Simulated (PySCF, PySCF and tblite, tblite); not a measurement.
# (CH3CH2)2CF2 (C5H10F2): conformers and averaged spectra, part 2 of 4

PySCF and tblite. Atoms count from 0. The steps go on from the part before.

## 6. Shieldings, conformer 3: PBE0/pcSseg-1 in acetonitrile

Job settings and geometry (Å):

```
{"job": {"xc": "PBE0", "basis": "pcSseg-1", "solvent": "acetonitrile", "kind": "nmr", "pop": false}, "charge": 0, "multiplicity": 1}
C      2.515149     0.070913     0.257564
C      1.297867     0.099403    -0.661356
C     -0.008279    -0.021230     0.122310
F      0.008957    -1.171201     0.864455
F     -0.079130     0.982724     1.049945
C     -1.261345     0.002798    -0.751756
C     -2.534607    -0.119173     0.079521
H      3.426510     0.157973    -0.327791
H      2.472453     0.895358     0.965094
H      2.543887    -0.862099     0.814965
H      1.339443    -0.729207    -1.369897
H      1.267188     1.036416    -1.219304
H     -1.262228     0.941187    -1.308233
H     -1.190428    -0.824498    -1.459530
H     -3.406701    -0.099173    -0.568481
H     -2.532570    -1.052892     0.636504
H     -2.603163     0.704731     0.785680
```

Log:

```text
coarse grid: 13808 points
cycle   1  E = -395.6395172109  dE =  6.264e-01  |g| = 7.315e-01  |ddm| = 3.363e+00
cycle   2  E = -395.5788953415  dE =  6.062e-02  |g| = 9.839e-01  |ddm| = 9.179e-01
cycle   3  E = -395.7369030275  dE = -1.580e-01  |g| = 7.270e-02  |ddm| = 5.319e-01
cycle   4  E = -395.7378589711  dE = -9.559e-04  |g| = 3.034e-02  |ddm| = 6.750e-02
cycle   5  E = -395.7380548633  dE = -1.959e-04  |g| = 3.895e-03  |ddm| = 2.293e-02
cycle   6  E = -395.7380578742  dE = -3.011e-06  |g| = 1.075e-03  |ddm| = 3.618e-03
final grid: 132968 points
cycle   7  E = -395.7942932366  dE = -5.065e-05  |g| = 8.638e-03  |ddm| = 3.078e-02
cycle   8  E = -395.7942862755  dE =  6.961e-06  |g| = 1.085e-02  |ddm| = 1.317e-02
cycle   9  E = -395.7943100883  dE = -2.381e-05  |g| = 9.913e-04  |ddm| = 6.973e-03
cycle  10  E = -395.7943102418  dE = -1.534e-07  |g| = 2.308e-04  |ddm| = 6.957e-04
cycle  11  E = -395.7943102508  dE = -9.052e-09  |g| = 3.942e-05  |ddm| = 1.382e-04
cycle  12  E = -395.7943102512  dE = -3.271e-10  |g| = 1.281e-05  |ddm| = 4.220e-05
converged SCF energy = -395.7943102512

GIAO shielding tensors (ppm)
atom      isotropic    diamagn.    paramagn.     s11        s22        s33       span
  0 C      179.888     245.862     -65.975    173.050    177.927    188.686     15.636
  1 C      151.166     250.080     -98.915    138.513    140.894    174.090     35.576
  2 C       56.753     244.011    -187.258     37.390     57.534     75.334     37.944
  3 F      319.980     478.630    -158.650    196.943    331.145    431.851    234.908
  4 F      320.002     478.656    -158.654    197.123    331.116    431.769    234.646
  5 C      151.164     250.083     -98.919    138.513    140.889    174.089     35.576
  6 C      179.882     245.853     -65.970    173.038    177.930    188.679     15.642
  7 H       30.645      27.334       3.311     25.839     27.687     38.409     12.570
  8 H       30.417      29.546       0.871     25.276     29.594     36.381     11.105
  9 H       30.417      29.532       0.885     25.274     29.597     36.380     11.105
 10 H       29.749      31.583      -1.834     24.988     29.801     34.459      9.471
 11 H       29.751      31.599      -1.847     24.987     29.806     34.461      9.474
 12 H       29.751      31.595      -1.844     24.988     29.805     34.460      9.473
 13 H       29.749      31.575      -1.826     24.988     29.798     34.461      9.473
 14 H       30.644      27.316       3.328     25.838     27.685     38.408     12.570
 15 H       30.418      29.521       0.897     25.276     29.597     36.381     11.105
 16 H       30.415      29.538       0.877     25.272     29.597     36.376     11.104
```

Run time: 15 s. Hardware: 1 thread of Arm Neoverse V2, shared host; peak memory 0.96 GiB.

Key values: HOMO -8.93 eV, LUMO 1.66 eV; dipole 2.82 D.

## 7. Couplings, conformer 1: B3LYP/pcJ-1+6-31G*

Job settings and geometry (Å):

```
{"job": {"xc": "B3LYP", "basis": {"default": "6-31G*", "H": "pcJ-1", "F": "pcJ-1"}, "nuclei": ["H", "F", "P", "Si", "B"], "kind": "j"}, "charge": 0, "multiplicity": 1}
C      2.369066     0.450714     0.060381
C      0.960709     0.082958    -0.397046
C      0.064938    -0.293731     0.779432
F      0.666602    -1.284731     1.512673
F     -0.022157     0.761617     1.647138
C     -1.342192    -0.764377     0.415139
C     -2.158308     0.297093    -0.311706
H      2.832230    -0.388710     0.573103
H      2.980949     0.718992    -0.796700
H      2.333620     1.295960     0.743395
H      0.993316    -0.768070    -1.078996
H      0.503379     0.929933    -0.908572
H     -1.246776    -1.665704    -0.192153
H     -1.838051    -1.034709     1.350249
H     -2.154081     1.227140     0.251632
H     -1.763456     0.486582    -1.306515
H     -3.186788    -0.038928    -0.412575
```

Log:

```text
coarse grid: 13808 points
cycle   1  E = -396.1782736119  dE =  5.827e-01  |g| = 8.038e-01  |ddm| = 3.168e+00
cycle   2  E = -396.0784896430  dE =  9.978e-02  |g| = 1.156e+00  |ddm| = 1.138e+00
cycle   3  E = -396.2963995311  dE = -2.179e-01  |g| = 9.669e-02  |ddm| = 6.526e-01
cycle   4  E = -396.2981235518  dE = -1.724e-03  |g| = 3.988e-02  |ddm| = 9.962e-02
cycle   5  E = -396.2984701279  dE = -3.466e-04  |g| = 4.909e-03  |ddm| = 3.331e-02
cycle   6  E = -396.2984749588  dE = -4.831e-06  |g| = 1.815e-03  |ddm| = 5.711e-03
final grid: 132968 points
cycle   7  E = -396.2792031189  dE = -1.122e-04  |g| = 9.340e-03  |ddm| = 2.656e-02
cycle   8  E = -396.2791885472  dE =  1.457e-05  |g| = 1.314e-02  |ddm| = 1.471e-02
cycle   9  E = -396.2792201996  dE = -3.165e-05  |g| = 1.040e-03  |ddm| = 8.591e-03
cycle  10  E = -396.2792203655  dE = -1.659e-07  |g| = 3.587e-04  |ddm| = 8.427e-04
cycle  11  E = -396.2792203919  dE = -2.639e-08  |g| = 3.960e-05  |ddm| = 2.522e-04
cycle  12  E = -396.2792203922  dE = -3.059e-10  |g| = 1.340e-05  |ddm| = 4.435e-05
converged SCF energy = -396.2792203922

Indirect spin-spin couplings (Hz)
  i      j    bonds     total        FC       PSO       DSO        SD
  3 F    4 F    2    216.213    54.693    85.494    -0.154    76.180
  3 F    7 H    4      1.703     1.966    -1.539     1.401    -0.125
  3 F    8 H    4      1.411     2.118     0.659    -1.218    -0.148
  3 F    9 H    4     -0.667    -0.618     0.514    -0.263    -0.300
  3 F   10 H    3      0.426    -0.983     1.715     0.013    -0.319
  3 F   11 H    3     26.748    28.527     0.269    -1.974    -0.074
  3 F   12 H    3      1.605     0.910     0.984     0.194    -0.483
  3 F   13 H    3     10.214    10.759    -0.300     0.376    -0.622
  3 F   14 H    4     -2.292    -1.454     0.490    -1.227    -0.102
  3 F   15 H    4     -1.807    -1.208     0.570    -1.185     0.015
  3 F   16 H    4      2.162     2.229     1.056    -1.244     0.122
  4 F    7 H    4     -0.413    -0.425     0.713    -0.409    -0.292
  4 F    8 H    4      0.463     1.133     0.657    -1.183    -0.145
  4 F    9 H    4      1.134     1.367    -1.446     1.353    -0.140
  4 F   10 H    3     28.188    29.925     0.313    -1.972    -0.078
  4 F   11 H    3      2.256     0.819     1.588     0.225    -0.376
  4 F   12 H    3     27.876    29.677     0.264    -1.982    -0.083
  4 F   13 H    3      9.122     9.003     0.333     0.265    -0.479
  4 F   14 H    4      1.506     1.077    -0.727     1.368    -0.212
  4 F   15 H    4      0.303    -0.186     1.281    -0.562    -0.230
  4 F   16 H    4     -0.199     0.135     0.847    -1.061    -0.120
  7 H    8 H    2    -13.975   -13.436     2.018    -2.557         -
  7 H    9 H    2    -14.011   -13.529     1.789    -2.271         -
  7 H   10 H    3      3.903     3.996     0.120    -0.213         -
  7 H   11 H    3     14.464    15.358     1.751    -2.645         -
  7 H   13 H    5     -0.255     0.011     0.899    -1.166         -
  7 H   14 H    6     -0.253     0.001     0.729    -0.983         -
  8 H    9 H    2    -14.151   -13.615     2.013    -2.550         -
  8 H   10 H    3      3.788     3.907     0.227    -0.346         -
  8 H   11 H    3      4.001     4.099     0.188    -0.285         -
  8 H   12 H    5     -0.241    -0.002     0.632    -0.871         -
  8 H   13 H    5      0.349     0.726     1.029    -1.406         -
  8 H   14 H    6     -0.178     0.008     0.487    -0.673         -
  8 H   16 H    6     -0.206     0.054     0.680    -0.940         -
  9 H   10 H    3     14.570    15.472     1.767    -2.669         -
  9 H   11 H    3      3.871     3.944     0.080    -0.153         -
  9 H   12 H    5     -0.324     0.028     0.933    -1.284         -
  9 H   13 H    5     -0.367    -0.085     0.927    -1.209         -
  9 H   16 H    6     -0.264     0.004     0.723    -0.990         -
 10 H   11 H    2    -14.026   -13.734     1.540    -1.832         -
 10 H   12 H    4      1.008     0.521    -1.248     1.734         -
 10 H   13 H    4     -0.159     0.282     1.006    -1.447         -
 10 H   14 H    5     -0.256     0.052     0.670    -0.977         -
 10 H   15 H    5      0.228    -0.021    -0.644     0.893         -
 11 H   13 H    4     -0.775    -0.272     1.088    -1.592         -
 11 H   14 H    5      0.285     0.004    -0.835     1.117         -
 11 H   15 H    5      0.679    -0.090    -1.926     2.694         -
 12 H   13 H    2    -14.347   -14.052     1.507    -1.802         -
 12 H   14 H    3     15.155    16.053     1.781    -2.679         -
 12 H   15 H    3      5.492     5.534     0.089    -0.131         -
 12 H   16 H    3      2.633     2.825     0.379    -0.570         -
 13 H   14 H    3      2.768     2.921     0.239    -0.393         -
 13 H   15 H    3     15.143    16.039     1.768    -2.664         -
 13 H   16 H    3      5.732     5.772     0.052    -0.093         -
 14 H   15 H    2    -13.038   -12.545     1.901    -2.394         -
 14 H   16 H    2    -14.847   -14.317     2.010    -2.540         -
 15 H   16 H    2    -14.491   -13.983     2.067    -2.575         -
```

It took 36 s on 1 thread of Arm Neoverse V2, shared host; peak memory 1 GiB.

In short: HOMO -8.67 eV, LUMO 1.24 eV; dipole 2.33 D.

## 8. Couplings, conformer 2: B3LYP/pcJ-1+6-31G*

Job settings and geometry (Å):

```
{"job": {"xc": "B3LYP", "basis": {"default": "6-31G*", "H": "pcJ-1", "F": "pcJ-1"}, "nuclei": ["H", "F", "P", "Si", "B"], "kind": "j"}, "charge": 0, "multiplicity": 1}
C      1.750053     0.702669     0.578076
C      1.063143    -0.651781     0.458354
C      0.132529    -0.738994    -0.747277
F      0.879028    -0.654795    -1.895274
F     -0.402052    -2.001827    -0.788699
C     -0.997513     0.282213    -0.833989
C     -1.921024     0.246213     0.377099
H      2.497462     0.665531     1.366151
H      2.246959     0.956106    -0.355401
H      1.037931     1.487384     0.820260
H      0.481936    -0.878070     1.352551
H      1.812879    -1.436718     0.334754
H     -0.553371     1.269875    -0.960365
H     -1.564396     0.048047    -1.738021
H     -1.411269     0.590710     1.273222
H     -2.778064     0.891428     0.202996
H     -2.281231    -0.765960     0.545652
```

Log:

```text
coarse grid: 13808 points
cycle   1  E = -396.1785213155  dE =  5.825e-01  |g| = 8.040e-01  |ddm| = 3.164e+00
cycle   2  E = -396.0797862249  dE =  9.874e-02  |g| = 1.154e+00  |ddm| = 1.137e+00
cycle   3  E = -396.2960870726  dE = -2.163e-01  |g| = 9.430e-02  |ddm| = 6.521e-01
cycle   4  E = -396.2976948803  dE = -1.608e-03  |g| = 4.146e-02  |ddm| = 1.002e-01
cycle   5  E = -396.2980721343  dE = -3.773e-04  |g| = 5.033e-03  |ddm| = 3.593e-02
cycle   6  E = -396.2980773797  dE = -5.245e-06  |g| = 1.879e-03  |ddm| = 6.332e-03
final grid: 132968 points
cycle   7  E = -396.2788717068  dE = -1.153e-04  |g| = 9.528e-03  |ddm| = 2.592e-02
cycle   8  E = -396.2788561209  dE =  1.559e-05  |g| = 1.340e-02  |ddm| = 1.544e-02
cycle   9  E = -396.2788896945  dE = -3.357e-05  |g| = 1.080e-03  |ddm| = 9.107e-03
cycle  10  E = -396.2788898700  dE = -1.754e-07  |g| = 3.825e-04  |ddm| = 8.937e-04
cycle  11  E = -396.2788898998  dE = -2.979e-08  |g| = 5.106e-05  |ddm| = 2.869e-04
cycle  12  E = -396.2788899004  dE = -6.053e-10  |g| = 9.471e-06  |ddm| = 6.281e-05
converged SCF energy = -396.2788899004

Indirect spin-spin couplings (Hz)
  i      j    bonds     total        FC       PSO       DSO        SD
  3 F    4 F    2    229.665    55.514    95.956    -0.201    78.396
  3 F    7 H    4     -0.390    -0.065     0.874    -1.074    -0.126
  3 F    8 H    4      1.285     0.843    -0.648     1.294    -0.204
  3 F    9 H    4      0.253    -0.172     1.262    -0.602    -0.236
  3 F   10 H    3     28.422    30.240     0.235    -1.966    -0.087
  3 F   11 H    3     11.032    10.979     0.260     0.334    -0.540
  3 F   12 H    3      2.465     1.743     0.923     0.297    -0.499
  3 F   13 H    3      8.132     8.571    -0.177     0.302    -0.563
  3 F   14 H    4     -1.743    -1.246     0.666    -1.175     0.011
  3 F   15 H    4      2.409     2.449     1.093    -1.260     0.127
  3 F   16 H    4     -2.319    -1.465     0.478    -1.249    -0.083
  4 F    7 H    4      2.408     2.448     1.093    -1.260     0.128
  4 F    8 H    4     -2.319    -1.466     0.478    -1.249    -0.083
  4 F    9 H    4     -1.742    -1.244     0.666    -1.175     0.011
  4 F   10 H    3      2.460     1.740     0.924     0.297    -0.500
  4 F   11 H    3      8.173     8.613    -0.179     0.302    -0.563
  4 F   12 H    3     28.411    30.228     0.236    -1.966    -0.088
  4 F   13 H    3     11.041    10.988     0.258     0.335    -0.541
  4 F   14 H    4      0.253    -0.171     1.263    -0.603    -0.236
  4 F   15 H    4     -0.391    -0.066     0.874    -1.073    -0.125
  4 F   16 H    4      1.299     0.857    -0.647     1.294    -0.204
  7 H    8 H    2    -14.803   -14.282     2.003    -2.524         -
  7 H    9 H    2    -14.405   -13.913     2.031    -2.524         -
  7 H   10 H    3      2.881     3.049     0.321    -0.489         -
  7 H   11 H    3      5.403     5.451     0.052    -0.100         -
  7 H   13 H    5     -0.554    -0.109     1.102    -1.548         -
  7 H   15 H    6     -0.307    -0.014     0.708    -1.001         -
  7 H   16 H    6     -0.266     0.004     0.642    -0.912         -
  8 H    9 H    2    -13.134   -12.659     1.864    -2.340         -
  8 H   10 H    3     15.331    16.215     1.752    -2.636         -
  8 H   11 H    3      2.965     3.107     0.210    -0.352         -
  8 H   12 H    5      0.337     0.021    -0.926     1.241         -
  8 H   13 H    5     -0.259    -0.003     0.641    -0.897         -
  8 H   14 H    6     -0.188    -0.005     0.349    -0.532         -
  8 H   15 H    6     -0.266     0.004     0.643    -0.913         -
  8 H   16 H    6     -0.211     0.128     0.813    -1.152         -
  9 H   10 H    3      5.209     5.245     0.040    -0.076         -
  9 H   11 H    3     15.062    15.947     1.749    -2.633         -
  9 H   12 H    5      0.651    -0.066    -1.825     2.542         -
  9 H   13 H    5     -0.306    -0.018     0.657    -0.946         -
  9 H   14 H    6      0.560    -0.058    -1.622     2.240         -
  9 H   16 H    6     -0.188    -0.005     0.349    -0.532         -
 10 H   11 H    2    -14.688   -14.424     1.447    -1.711         -
 10 H   13 H    4     -0.809    -0.315     1.080    -1.574         -
 10 H   14 H    5      0.650    -0.066    -1.826     2.543         -
 10 H   16 H    5      0.337     0.021    -0.928     1.244         -
 11 H   12 H    4     -0.810    -0.316     1.081    -1.575         -
 11 H   13 H    4      1.331     1.852     1.393    -1.914         -
 11 H   14 H    5     -0.307    -0.018     0.657    -0.945         -
 11 H   15 H    5     -0.555    -0.109     1.102    -1.547         -
 11 H   16 H    5     -0.259    -0.003     0.640    -0.896         -
 12 H   13 H    2    -14.681   -14.417     1.447    -1.711         -
 12 H   14 H    3      5.213     5.248     0.039    -0.074         -
 12 H   15 H    3      2.879     3.047     0.321    -0.489         -
 12 H   16 H    3     15.329    16.213     1.752    -2.636         -
 13 H   14 H    3     15.054    15.939     1.748    -2.633         -
 13 H   15 H    3      5.405     5.453     0.051    -0.099         -
 13 H   16 H    3      2.961     3.103     0.211    -0.352         -
 14 H   15 H    2    -14.401   -13.908     2.031    -2.524         -
 14 H   16 H    2    -13.126   -12.650     1.864    -2.340         -
 15 H   16 H    2    -14.799   -14.278     2.002    -2.524         -
```

It took 36 s on 1 thread of Arm Neoverse V2, shared host; peak memory 1 GiB.

Key values: HOMO -8.67 eV, LUMO 1.11 eV; dipole 2.46 D.

(Part 2 of 4 ends here.)
